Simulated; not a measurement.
# HfNbO2: one candidate of a structure search, part 2 of 3

The task: take a trial cell of HfNbO2 to zero force and stress.

DFT PBE, scalar-relativistic, plane waves, PAW. The steps go on from the part before.

## Step 4: Another rough relaxation

The end of the coarse run is made exact in the group found at a tolerance of 0.06 Å and reduced to its primitive cell. The moments had died out, so spin is switched off.

File input.yaml:

```yaml
crystal:
  lattice:
    - [2.2370488901, -3.2672837971, 0.0]
    - [2.2370488901, 3.2672837971, 0.0]
    - [0.0, 0.0, 3.6796730338]
  atoms:
    - { symbol: Hf, position: [0.5, 0.5, 0.0] }
    - { symbol: Nb, position: [0.0, 0.0, 0.5] }
    - { symbol: O, position: [0.6712497611, 0.3287502389, 0.5] }
    - { symbol: O, position: [0.3287502389, 0.6712497611, 0.5] }
basis:
  ecutwfc: 420
kpoints:
  mp_grid: { grid: [6, 6, 6] }
hamiltonian:
  xc: pbe
scf:
  occupations: { method: gaussian, width: 0.1 }
  lower_state_search: "off"
output:
  forces: true
  stress: true
  eigenvalues: true
relax:
  adjacent_minimum: "off"
  f_tol: 0.04
  max_steps: 70
  cell: { stress_tol: 0.4 }
```

On the command line:

```sh
dft run input.yaml --threads 1 --pin off --max-ram 2560MiB --backend cpu --events-out ev --progress --plain --runs-dir out
```

Log:

```text
Warning: RAYON_NUM_THREADS=1 ignored (pool sized by the plan → 1); use --threads N
Engine: dft, x86_64-unknown-linux-gnu
Pseudopotentials: kind: paw
Pseudopotential: Hf, paw, valence charge 26, recommended cutoff 420 eV (normal), Hf.paw
Pseudopotential: Nb, paw, valence charge 13, recommended cutoff 420 eV (normal), Nb.paw
Pseudopotential: O, paw, valence charge 6, recommended cutoff 420 eV (normal), O.paw
Functional definition: PBE
  parameter kappa = 0.804
  parameter beta = 0.06672455060314922
  exchange = pbe_x(kappa = kappa, mu = beta*pi^2/3)
  correlation = pbe_c(beta = beta)
Crystal: 4 atoms, lattice volume = 53.790 Å³
Basis set: ecut = 420 eV, 1057 PW (Γ), exchange–correlation on 54×54×50 points (8 copies of the dense FFT grid, shifted against one another)
Bands: 31, of which v1, the nominal top of the filled ones, is band 26 counted from 1 (25 counted from 0)
Symmetry: 8 space group operations
Space group: Cmmm (ITA 65), of the structure as read, at distance tolerance 3.8e-5 Å
k-points: 52 of 216
Non-local potential: Hf, projectors of the file, l = 0: 3, l = 1: 2, l = 2: 2, l = 3: 3
Non-local potential: Nb, projectors of the file, l = 0: 3, l = 1: 2, l = 2: 2, l = 3: 1
Non-local potential: O, projectors of the file, l = 0: 2, l = 1: 2, l = 2: 1
PAW form: soft (Blöchl's): semilocal exchange-correlation on the pseudo side does not see the compensation charge
PAW one-centre angular grid: Hf, 590 points (default); XC on 64 Gauss nodes
PAW one-centre angular grid: Nb, 590 points (default); XC on 64 Gauss nodes
PAW one-centre angular grid: O, 110 points (default); XC on 64 Gauss nodes
Initial density: superposition of atomic densities (neutral atoms: chi_scale 0, normalization atom), corrected by the library's trained network
Initial wavefunctions: pseudopotential atomic-orbital guess
Functional: x = pbe(κ = 0.804, μ = 0.2195149727645171), c = pbe(β = 0.06672455060314922)
SCF iter   1: F=—  HF=-21409.961938 eV  |F-HF|=—  |Δ(HF+E_count)|=         —  Δρ=1.14e-2  dr2=1.02e-1  ethr=1.77e-3  ⟨swp⟩=5.1  Hψ=5549  notcnv=0
preconditioner: auto → Kerker (q_TF=auto, 2.704 Å⁻¹)  [metal: Δε(μ)=0.031 eV  Ē_g=17.101 eV  σ=0.100 eV  W_gap=0.17  n_scr=20 (ndim 8)  ℏωp=34.7 eV  f_vac=0.000  D(μ)=1.89/eV (n_scr^D=16)]
SCF iter   2: F=—  HF=-21409.951307 eV  |F-HF|=—  |Δ(HF+E_count)|=   1.06e-2  Δρ=6.20e-3  dr2=3.29e-2  ethr=2.01e-4  ⟨swp⟩=1.0  Hψ=2028  notcnv=0  defer=2
SCF iter   3: F=—  HF=-21409.945899 eV  |F-HF|=—  |Δ(HF+E_count)|=   5.41e-3  Δρ=1.04e-3  dr2=9.52e-4  ethr=6.45e-5  ⟨swp⟩=2.0  Hψ=1919  notcnv=0  defer=2
SCF iter   4: F=—  HF=-21409.945779 eV  |F-HF|=—  |Δ(HF+E_count)|=   1.20e-4  Δρ=5.37e-4  dr2=1.58e-4  ethr=1.87e-6  ⟨swp⟩=2.0  Hψ=2887  notcnv=0  defer=2
SCF iter   5: F=—  HF=-21409.945666 eV  |F-HF|=—  |Δ(HF+E_count)|=   1.13e-4  Δρ=2.20e-4  dr2=4.21e-5  ethr=3.09e-7  ⟨swp⟩=2.0  Hψ=2855  notcnv=0  defer=2
SCF iter   6: F=—  HF=-21409.945556 eV  |F-HF|=—  |Δ(HF+E_count)|=   1.10e-4  Δρ=8.20e-5  dr2=7.15e-6  ethr=8.25e-8  ⟨swp⟩=2.0  Hψ=2459  notcnv=0  defer=13
SCF iter   7: F=—  HF=-21409.945554 eV  |F-HF|=—  |Δ(HF+E_count)|=   1.38e-6  Δρ=2.42e-5  dr2=6.77e-7  ethr=1.40e-8  ⟨swp⟩=2.9  Hψ=2609  notcnv=0  defer=13
SCF iter   8: F=-21409.945554 eV  HF=-21409.945554 eV  |F-HF|=8.32e-9  |Δ(HF+E_count)|=   1.57e-7  Δρ=5.21e-6  dr2=1.76e-8  ethr=1.96e-10  ⟨swp⟩=7.5  Hψ=6270  notcnv=0
SCF 1 converged in 8 iterations: F = -21409.945554 eV  dr2 = 1.76e-8
relax step   1: F+E_penalty+E_count = -21409.94555399 eV  Δ(F+E_penalty+E_count) = +0.000e0 eV  max|allowed force component| = 4.130e-2 eV/Å  Δτ_max = 0.0000 Å  P = +0.575 GPa  Ω = 53.790 Å³  (8 SCF iters, dr2 threshold 1.00e-7 eV, accepted)
Crystal: 4 atoms, lattice volume = 54.129 Å³
Initial density: handed on by an earlier stage of this run
Initial wavefunctions: those handed on with the density
iter 1 solved again at ethr=2.89e-6 eV; its pass at ethr=3.10e-3 eV (dr2=1.47e-3 eV) is discarded
SCF iter   1: F=—  HF=-21409.945984 eV  |F-HF|=—  |Δ(HF+E_count)|=         —  Δρ=1.38e-3  dr2=1.54e-3  ethr=2.89e-6  ⟨swp⟩=2.1  Hψ=7814  notcnv=0
preconditioner: auto → Kerker (q_TF=auto, 2.701 Å⁻¹)  [metal: Δε(μ)=0.036 eV  Ē_g=17.002 eV  σ=0.100 eV  W_gap=0.20  n_scr=20 (ndim 8)  ℏωp=34.6 eV  f_vac=0.000  D(μ)=2.07/eV (n_scr^D=20)]
SCF iter   2: F=—  HF=-21409.945719 eV  |F-HF|=—  |Δ(HF+E_count)|=   2.65e-4  Δρ=8.19e-4  dr2=6.28e-4  ethr=2.89e-6  ⟨swp⟩=1.1  Hψ=1616  notcnv=0
SCF iter   3: F=—  HF=-21409.945510 eV  |F-HF|=—  |Δ(HF+E_count)|=   2.09e-4  Δρ=2.55e-4  dr2=6.35e-5  ethr=1.23e-6  ⟨swp⟩=2.0  Hψ=2189  notcnv=0
SCF iter   4: F=—  HF=-21409.945376 eV  |F-HF|=—  |Δ(HF+E_count)|=   1.33e-4  Δρ=1.39e-4  dr2=1.15e-5  ethr=1.25e-7  ⟨swp⟩=2.0  Hψ=2931  notcnv=0
SCF iter   5: F=—  HF=-21409.945372 eV  |F-HF|=—  |Δ(HF+E_count)|=   4.11e-6  Δρ=6.59e-5  dr2=1.43e-6  ethr=2.26e-8  ⟨swp⟩=2.0  Hψ=2374  notcnv=0
SCF iter   6: F=-21409.945372 eV  HF=-21409.945372 eV  |F-HF|=2.03e-9  |Δ(HF+E_count)|=   2.74e-7  Δρ=1.20e-5  dr2=6.88e-8  ethr=7.84e-10  ⟨swp⟩=5.0  Hψ=6790  notcnv=0
SCF 2 converged in 6 iterations: F = -21409.945372 eV  dr2 = 6.88e-8
relax step   2: F+E_penalty+E_count = -21409.94537239 eV  Δ(F+E_penalty+E_count) = +1.816e-4 eV  max|allowed force component| = 1.420e-1 eV/Å  Δτ_max = 0.0024 Å  P = -0.548 GPa  Ω = 54.129 Å³  energy of the carried Pulay correction = -1.062e-3 eV  (6 SCF iters, dr2 threshold 4.00e-7 eV, accepted)
Crystal: 4 atoms, lattice volume = 53.949 Å³
iter 1 solved again at ethr=6.11e-7 eV; its pass at ethr=3.10e-3 eV (dr2=3.12e-4 eV) is discarded
SCF iter   1: F=—  HF=-21409.947033 eV  |F-HF|=—  |Δ(HF+E_count)|=         —  Δρ=6.13e-4  dr2=2.87e-4  ethr=6.11e-7  ⟨swp⟩=2.1  Hψ=7499  notcnv=0
preconditioner: auto → Kerker (q_TF=auto, 2.703 Å⁻¹)  [metal: Δε(μ)=0.031 eV  Ē_g=17.018 eV  σ=0.100 eV  W_gap=0.17  n_scr=20 (ndim 8)  ℏωp=34.7 eV  f_vac=0.000  D(μ)=2.05/eV (n_scr^D=20)]
SCF iter   2: F=—  HF=-21409.946894 eV  |F-HF|=—  |Δ(HF+E_count)|=   1.38e-4  Δρ=3.45e-4  dr2=1.01e-4  ethr=5.62e-7  ⟨swp⟩=1.3  Hψ=1628  notcnv=0
SCF iter   3: F=—  HF=-21409.946875 eV  |F-HF|=—  |Δ(HF+E_count)|=   1.96e-5  Δρ=6.86e-5  dr2=4.48e-6  ethr=1.99e-7  ⟨swp⟩=2.4  Hψ=2278  notcnv=0
SCF iter   4: F=—  HF=-21409.946872 eV  |F-HF|=—  |Δ(HF+E_count)|=   2.14e-6  Δρ=4.73e-5  dr2=1.34e-6  ethr=8.78e-9  ⟨swp⟩=2.0  Hψ=2929  notcnv=0
iter 5 did not close the SCF: its close was put off for the readings that it lacked (scf_convergence_deferred on its scf_iter line)
SCF iter   5: F=-21409.946872 eV  HF=-21409.946872 eV  |F-HF|=4.77e-8  |Δ(HF+E_count)|=   2.22e-7  Δρ=1.36e-5  dr2=1.34e-7  ethr=2.64e-9  ⟨swp⟩=2.0  Hψ=2441  notcnv=0
SCF iter   6: F=-21409.946872 eV  HF=-21409.946872 eV  |F-HF|=5.02e-9  |Δ(HF+E_count)|=   1.50e-8  Δρ=3.48e-6  dr2=9.45e-9  ethr=2.63e-10  ⟨swp⟩=2.1  Hψ=5697  notcnv=0
SCF 3 converged in 6 iterations: F = -21409.946872 eV  dr2 = 9.45e-9
relax step   3: F+E_penalty+E_count = -21409.94687224 eV  Δ(F+E_penalty+E_count) = -1.500e-3 eV  max|allowed force component| = 2.819e-2 eV/Å  Δτ_max = 0.0039 Å  P = +0.058 GPa  Ω = 53.949 Å³  energy of the carried Pulay correction = -4.996e-4 eV  (6 SCF iters, dr2 threshold 4.00e-7 eV, accepted)
Initial wavefunctions: pseudopotential atomic-orbital guess (no wavefunctions were taken with the density)
iter 1 solved again at ethr=5.01e-8 eV; its pass at ethr=3.10e-3 eV (dr2=2.56e-5 eV) is discarded
SCF iter   1: F=—  HF=-21409.947470 eV  |F-HF|=—  |Δ(HF+E_count)|=         —  Δρ=4.58e-5  dr2=1.38e-7  ethr=5.01e-8  ⟨swp⟩=3.1  Hψ=10026  notcnv=0
preconditioner: auto → Kerker (q_TF=auto, 2.703 Å⁻¹)  [metal: Δε(μ)=0.033 eV  Ē_g=17.014 eV  σ=0.100 eV  W_gap=0.18  n_scr=20 (ndim 8)  ℏωp=34.7 eV  f_vac=0.000  D(μ)=2.06/eV (n_scr^D=20)]
SCF iter   2: F=—  HF=-21409.947369 eV  |F-HF|=—  |Δ(HF+E_count)|=   1.01e-4  Δρ=2.29e-5  dr2=3.32e-8  ethr=2.70e-10  ⟨swp⟩=2.0  Hψ=2930  notcnv=0
SCF iter   3: F=—  HF=-21409.947370 eV  |F-HF|=—  |Δ(HF+E_count)|=   4.01e-7  Δρ=7.42e-6  dr2=5.24e-9  ethr=6.52e-11  ⟨swp⟩=2.0  Hψ=2462  notcnv=0
iter 4 did not close the SCF: its close was put off for the readings that it lacked (scf_convergence_deferred on its scf_iter line)
SCF iter   4: F=-21409.947370 eV  HF=-21409.947370 eV  |F-HF|=8.48e-10  |Δ(HF+E_count)|=   3.95e-8  Δρ=1.24e-6  dr2=7.77e-10  ethr=1.03e-11  ⟨swp⟩=2.1  Hψ=2912  notcnv=0
iter 5 did not close the SCF: its close was put off for the readings that it lacked (scf_convergence_deferred on its scf_iter line)
SCF iter   5: F=-21409.947370 eV  HF=-21409.947370 eV  |F-HF|=1.06e-10  |Δ(HF+E_count)|=  3.64e-10  Δρ=6.34e-7  dr2=2.41e-10  ethr=1.52e-12  ⟨swp⟩=2.0  Hψ=2893  notcnv=0
SCF iter   6: F=-21409.947370 eV  HF=-21409.947370 eV  |F-HF|=3.64e-12  |Δ(HF+E_count)|=  1.53e-10  Δρ=1.24e-7  dr2=7.87e-12  ethr=1.00e-12  ⟨swp⟩=1.7  Hψ=4788  notcnv=0
SCF 4 converged in 6 iterations: F = -21409.947370 eV  dr2 = 7.87e-12
relax step   4: F+E_penalty+E_count = -21409.94736982 eV  Δ(F+E_penalty+E_count) = -4.976e-4 eV  max|allowed force component| = 2.813e-2 eV/Å  Δτ_max = 0.0000 Å  P = +0.076 GPa  Ω = 53.949 Å³  stress off target by 1.46e-1 GPa  SCF on the basis re-selected at this cell (its energy is not comparable with the rows above)  (6 SCF iters)
basis re-selected at this cell: Δ(F+E_penalty+E_count) = -4.976e-4 eV, ΔP = +0.018 GPa vs the last step (what re-selecting the basis moved, of the pressure what is left beyond the Pulay correction that the steps carried, after the strain that the cell walked since its last selection, with what the two solves' SCF thresholds leave and, on support functions, any second-order correction that the steps lacked; it is no measure of the basis error at this ecutwfc). This SCF's stress stands 1.46e-1 GPa from its target on what of the cell is left free (relax.cell.stress_tol is 4.00e-1 GPa) and its largest allowed force component is 2.81e-2 eV/Å (relax.f_tol is 4.00e-2 eV/Å): within both
SCF converged after 6 iterations
Free energy (F): -21409.947370 eV
Harris-Foulkes:  -21409.947370 eV  (|F-HF|=3.64e-12)
Internal energy: -21409.937069 eV  (E = F + TS)
E sigma→0 (E₀):  -21409.942219 eV
Entropy (-TS):   -0.010301 eV (-2.575 meV/atom)
Fermi energy:    17.227876 eV
--- Per-component energies (eV) ---
  E_band       = -67.851277
  E_kinetic    = 1167.312988
  E_local      = -7036.987026  (includes V_loc(G=0)·N_el)
  E_nonlocal   = -1027.853892
  E_hartree    = 3125.265143
  E_xc         = -622.214556
  E_vxc        = -666.414753  (∫ρ·V_xc dr)
  E_paw        = -10316.539706  (= ΣΔE_a)
  E_vpaw       = 1245.556197  (= ΣTr[D̂ρ^β])
  E_aug_tail   = 0.004867  (compensation charges beyond the density's cutoff)
  E_ewald      = -6698.924888
  E_smearing   = -0.010301  (= −TS)
  E_closure    = -0.000000  (closes the sum)
  Σ components = -21409.947370   (vs F -21409.947370, Δ=0.00e0)
--- Forces (eV/Å), atoms counted from 1 ---
  atom   1  Hf     0.00000000     0.00000000     0.00000000
  atom   2  Nb     0.00000000    -0.00000000     0.00000000
  atom   3  O     -0.00000000    -0.02813375     0.00000000
  atom   4  O      0.00000000     0.02813375    -0.00000000
  max |Σ_I F_I| component: 1.39e-17 eV/Å
--- Stress (GPa, compression-positive) ---
        0.044390       0.000000      -0.000000
        0.000000       0.036354      -0.000000
       -0.000000      -0.000000       0.146290
  P = ⅓ Tr σ = 0.0757 GPa (0.757 kbar)
--- Band table (eV; the first three rows and the last of 52) ---
  k-point 0: bands = ["-45.2926", "-38.6686", "-15.0659", "-14.9750", "-14.5056", "-14.1625", "-13.8331", "-13.7174", "-3.9260", "-1.2317", "4.7637", "4.7731", "4.7805", "4.8057", "4.8446", "4.8558", "4.8799", "8.4838", "9.4172", "11.1622", "12.0696", "12.7189", "13.4719", "14.0459", "15.1891", "17.8360", "18.5709", "18.6326", "18.8159", "20.5219", "21.9545"]
  k-point 1: bands = ["-45.2915", "-38.6681", "-15.0285", "-14.9734", "-14.5052", "-14.1496", "-13.9389", "-13.7586", "-3.6963", "-1.3332", "4.7634", "4.7726", "4.7786", "4.7998", "4.8487", "4.8490", "4.8497", "8.7017", "9.5194", "11.1700", "11.5299", "13.1648", "13.5387", "14.0466", "15.6164", "17.5878", "18.3770", "18.6606", "18.8804", "20.4607", "21.9096"]
  k-point 2: bands = ["-45.2892", "-38.6669", "-14.9703", "-14.9456", "-14.4786", "-14.1684", "-14.1235", "-13.8494", "-3.2293", "-1.5299", "4.7620", "4.7716", "4.7741", "4.7884", "4.7990", "4.8435", "4.8568", "9.1906", "9.7399", "10.1001", "12.3528", "12.7573", "13.9396", "14.7564", "16.2868", "17.2822", "17.5516", "18.8267", "18.8983", "20.4085", "20.7517"]
  k-point 51: bands = ["-45.2865", "-38.6616", "-15.0878", "-14.9283", "-14.3795", "-14.3352", "-14.1642", "-13.9220", "-2.4406", "-2.0526", "4.7587", "4.7635", "4.7783", "4.7839", "4.7998", "4.8577", "4.8607", "9.9927", "10.2367", "10.9191", "11.0130", "13.5570", "14.0496", "15.9257", "16.1136", "17.8247", "18.3570", "18.3716", "19.4317", "19.9084", "19.9232"]
--- Relaxed structure (3 steps of the walk, 3 accepted, 1 SCFs on fresh bases) ---
  F+E_penalty+E_count = -21409.94736982 eV   max|allowed force component| = 2.813e-2 eV/Å   (the final SCF, on the basis selected at the relaxed cell)
  cell:  # Å, volume = 53.9492 Å³
    - [2.244137480859204, -3.254401282455443, -8.590245537060207e-19]
    - [2.244137480859204, 3.254401282455443, -8.590245537060207e-19]
    - [-1.4129907931975615e-18, 0.0, 3.6934673443700734]
  atoms:
    - { symbol: Hf, position: [0.5, 0.5, -4.81482486096809e-35] }
    - { symbol: Nb, position: [0.0, 0.0, 0.5] }
    - { symbol: O, position: [0.6714830526042745, 0.3285169473957255, 0.5] }
    - { symbol: O, position: [0.3285169473957255, 0.6714830526042745, 0.5] }
```

Run time: 41 s. Hardware: 1 thread of AMD EPYC (Zen 3), shared host; peak memory 0.42 GiB.

Relaxation path:

| step | E - E(step 1) (eV/cell) | largest force component (eV/Å) | pressure (GPa) | volume (Å³) |
| --- | --- | --- | --- | --- |
| 1 | 0.0000 | 0.0413 | 0.57 | 53.79 |
| 2 | 0.0002 | 0.1420 | -0.55 | 54.13 |
| 3 | -0.0013 | 0.0282 | 0.06 | 53.95 |
| 4 | -0.0018 | 0.0281 | 0.08 | 53.95 |

Step 1 is the start. Step 4 repeats the geometry before it on a plane-wave basis chosen anew for that cell, so its energy need not be comparable with the rows above.

Lengths and angles in the start's conventional setting:

|  | before | after | change |
| --- | --- | --- | --- |
| a (Å) | 4.474 | 4.488 | +0.3 % |
| b (Å) | 6.535 | 6.509 | -0.4 % |
| c (Å) | 3.680 | 3.693 | +0.4 % |
| volume (Å³/atom) | 13.45 | 13.49 | +0.3 % |
| shortest distance (Å) | 2.148 | 2.138 | -0.5 % |
| space group (0.01 Å) | Cmmm | Cmmm | same |

Forces and stress were held to the start's 8 operations: a distortion of lower symmetry was not tested.

(Continued in part 3 of 3.)
